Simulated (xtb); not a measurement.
# CH4AlClF− (SMILES [F][AlH2-][CH2]Cl), step by step, part 2 of 2

xtb 6.7.1 later snapshot. Earlier steps stand in the parts before.

**3. An optimisation with harmonic vibrations at GFN2-xTB (run 3)**

Input file struc.xyz:

```xyz
8
CH4AlClF
F     -1.35739     1.31172     1.10361
Al    -0.42594     0.91876    -0.26800
C      0.27785    -1.02134    -0.01849
Cl     1.63078    -0.81347     1.13793
H     -1.16544     0.93572    -1.62015
H      0.85515     1.91054    -0.19740
H     -0.37744    -1.74708     0.58114
H      0.61319    -1.52994    -0.84793
```

On the command line:

```sh
xtb struc.xyz --ohess tight --gfn 2 --chrg -1 > xtb.out
```

Standard output (excerpt; [...] marks lines left out):

```text
* xtb version 6.7.1
[...]
          :  # basis functions                  32          :
[...]
          :  # electrons                        26          :
[...]
          :  Hamiltonian                  GFN2-xTB          :
[...]
          :  net charge                         -1          :
          :  unpaired electrons                  0          :
[...]
   *** convergence criteria satisfied after 16 iterations ***
[...]
   *** GEOMETRY OPTIMIZATION CONVERGED AFTER 51 ITERATIONS ***
[...]
   *** convergence criteria satisfied after 3 iterations ***
[...]
         ::                     SUMMARY                     ::
         :::::::::::::::::::::::::::::::::::::::::::::::::::::
         :: total energy             -14.869552864468 Eh    ::
         :: gradient norm              0.000207770157 Eh/a0 ::
         :: HOMO-LUMO gap              5.804118357346 eV    ::
         ::.................................................::
         :: SCC energy               -14.929407872530 Eh    ::
         :: -> isotropic ES            0.152429791338 Eh    ::
         :: -> anisotropic ES          0.000474173408 Eh    ::
         :: -> anisotropic XC         -0.006739975657 Eh    ::
         :: -> dispersion             -0.006027824565 Eh    ::
         :: repulsion energy           0.059855008062 Eh    ::
         :: add. restraining           0.000000000000 Eh    ::
         :: total charge              -1.000000000000 e     ::
         :::::::::::::::::::::::::::::::::::::::::::::::::::::
[...]
        13        2.0000           -0.2042181              -5.5571 (HOMO)
        14                          0.0090795               0.2471 (LUMO)
[...]
     #   Z          covCN         q      C6AA      α(0)
     1   9          0.672    -0.377    13.259     4.298
     2  13          3.722     0.324    94.367    19.795
     3   6          3.555    -0.079    23.022     7.006
     4  17          1.376    -0.281   108.152    15.911
     5   1          0.870    -0.274    18.588     6.751
     6   1          0.870    -0.273    18.531     6.741
     7   1          0.924    -0.020     3.422     2.893
     8   1          0.924    -0.019     3.418     2.891
[...]
          | TOTAL ENERGY              -14.869552864475 Eh   |
          | TOTAL ENTHALPY            -14.821889080072 Eh   |
          | TOTAL FREE ENERGY         -14.859978389228 Eh   |
          | GRADIENT NORM               0.000207601113 Eh/α |
[...]
```

Standard error:

```text
normal termination of xtb
```

It also wrote vibspectrum:

```text
$vibrational spectrum
#  mode     symmetry     wave number   IR intensity    selection rules
#                         cm**(-1)      (km*mol⁻¹)        IR
     1                      -0.00         0.00000          -
     2                      -0.00         0.00000          -
     3                      -0.00         0.00000          -
     4                      -0.00         0.00000          -
     5                      -0.00         0.00000          -
     6                       0.00         0.00000          -
     7        a             78.92         0.34807         YES
     8        a            108.93         3.12618         YES
     9        a            164.24         3.07792         YES
    10        a            277.58         2.11598         YES
    11        a            503.88         7.75947         YES
    12        a            522.31       184.37381         YES
    13        a            577.34         6.21097         YES
    14        a            640.87        13.62654         YES
    15        a            662.41        43.32464         YES
    16        a            739.90       750.66462         YES
    17        a            795.22       401.43831         YES
    18        a           1090.75         3.35790         YES
    19        a           1150.13         2.46128         YES
    20        a           1462.94        17.92973         YES
    21        a           1532.21       594.17764         YES
    22        a           1590.73       145.74177         YES
    23        a           2868.48        92.78870         YES
    24        a           2887.17        46.96686         YES
$end
```

It took 0.28 s on 1 thread of Arm Neoverse V2, shared host.

**4. An optimisation with harmonic vibrations at GFN2-xTB (run 4)**

Input file geom.xyz:

```xyz
8

F     -1.976710     1.180010     0.359690
Al    -0.374850     0.929730    -0.124560
C      0.138480    -1.043290     0.241570
Cl     1.769130    -0.735300    -0.444090
H     -0.247280     1.162630    -1.690420
H      0.601360     1.826090     0.751000
H      0.337060    -1.431750     1.249570
H     -0.247190    -1.888130    -0.342760
```

On the command line:

```sh
xtb geom.xyz --ohess tight --gfn 2 --chrg -1 --uhf 0 | tee run.log
```

Standard output (excerpt; [...] marks lines left out):

```text
* xtb version 6.7.1
[...]
          :  # basis functions                  32          :
[...]
          :  # electrons                        26          :
[...]
          :  Hamiltonian                  GFN2-xTB          :
[...]
          :  net charge                         -1          :
          :  unpaired electrons                  0          :
[...]
   *** convergence criteria satisfied after 16 iterations ***
[...]
   *** GEOMETRY OPTIMIZATION CONVERGED AFTER 1 ITERATIONS ***
[...]
   *** convergence criteria satisfied after 3 iterations ***
[...]
         ::                     SUMMARY                     ::
         :::::::::::::::::::::::::::::::::::::::::::::::::::::
         :: total energy             -14.869549650600 Eh    ::
         :: gradient norm              0.000746603116 Eh/a0 ::
         :: HOMO-LUMO gap              5.803401449134 eV    ::
         ::.................................................::
         :: SCC energy               -14.929389985055 Eh    ::
         :: -> isotropic ES            0.152447260655 Eh    ::
         :: -> anisotropic ES          0.000472107243 Eh    ::
         :: -> anisotropic XC         -0.006759807118 Eh    ::
         :: -> dispersion             -0.006026659844 Eh    ::
         :: repulsion energy           0.059840334455 Eh    ::
         :: add. restraining           0.000000000000 Eh    ::
         :: total charge              -1.000000000000 e     ::
         :::::::::::::::::::::::::::::::::::::::::::::::::::::
[...]
        13        2.0000           -0.2041971              -5.5565 (HOMO)
        14                          0.0090739               0.2469 (LUMO)
[...]
     #   Z          covCN         q      C6AA      α(0)
     1   9          0.672    -0.377    13.261     4.299
     2  13          3.724     0.324    94.368    19.795
     3   6          3.555    -0.079    23.026     7.007
     4  17          1.377    -0.281   108.150    15.910
     5   1          0.870    -0.273    18.501     6.735
     6   1          0.870    -0.274    18.566     6.747
     7   1          0.924    -0.020     3.422     2.893
     8   1          0.924    -0.020     3.422     2.893
[...]
          | TOTAL ENERGY              -14.869549650600 Eh   |
          | TOTAL ENTHALPY            -14.821881963505 Eh   |
          | TOTAL FREE ENERGY         -14.859965895712 Eh   |
          | GRADIENT NORM               0.000746610926 Eh/α |
[...]
```

Standard error:

```text
normal termination of xtb
```

Run time: 0.16 s. Hardware: 1 thread of Arm Neoverse V2, shared host.

**5. Results**

This closing draws on all 2 parts.

| quantity | value |
| --- | --- |
| run 1, GFN2-xTB: total energy at the end | -14.86691 Eh |
| run 1, GFN2-xTB: HOMO energy | -5.58 eV |
| run 1, GFN2-xTB: LUMO energy | 0.11 eV |
| run 1, GFN2-xTB: HOMO–LUMO gap | 5.69 eV |
| run 1, GFN2-xTB: dispersion energy | -15.31 kJ/mol |
| run 1, GFN2-xTB: mean polarisability (D4 model) | 66.5 bohr³ |
| run 3, GFN2-xTB: total energy at the end | -14.86955 Eh |
| run 3, GFN2-xTB: HOMO energy | -5.56 eV |
| run 3, GFN2-xTB: LUMO energy | 0.25 eV |
| run 3, GFN2-xTB: HOMO–LUMO gap | 5.80 eV |
| run 3, GFN2-xTB: dispersion energy | -15.83 kJ/mol |
| run 3, GFN2-xTB: mean polarisability (D4 model) | 66.3 bohr³ |
| run 3, GFN2-xTB: lowest harmonic wavenumber | 79 cm⁻¹ |
| run 3, GFN2-xTB: highest harmonic wavenumber | 2887 cm⁻¹ |
| run 3, GFN2-xTB: zero-point energy | 105.6 kJ/mol |
| run 4, GFN2-xTB: total energy at the end | -14.86955 Eh |
| run 4, GFN2-xTB: dispersion energy | -15.82 kJ/mol |
| run 4, GFN2-xTB: highest harmonic wavenumber | 2888 cm⁻¹ |

**Reading.** Mulliken charges (run 1, GFN2-xTB) run from -0.35 on F1 to +0.32 on Al2. All 18 modes (run 3, GFN2-xTB) are real, so the shape is a minimum at this level. Mulliken charges (run 3, GFN2-xTB) run from -0.38 on F1 to +0.32 on Al2. All 18 modes (run 4, GFN2-xTB) are real, so the shape is a minimum at this level.
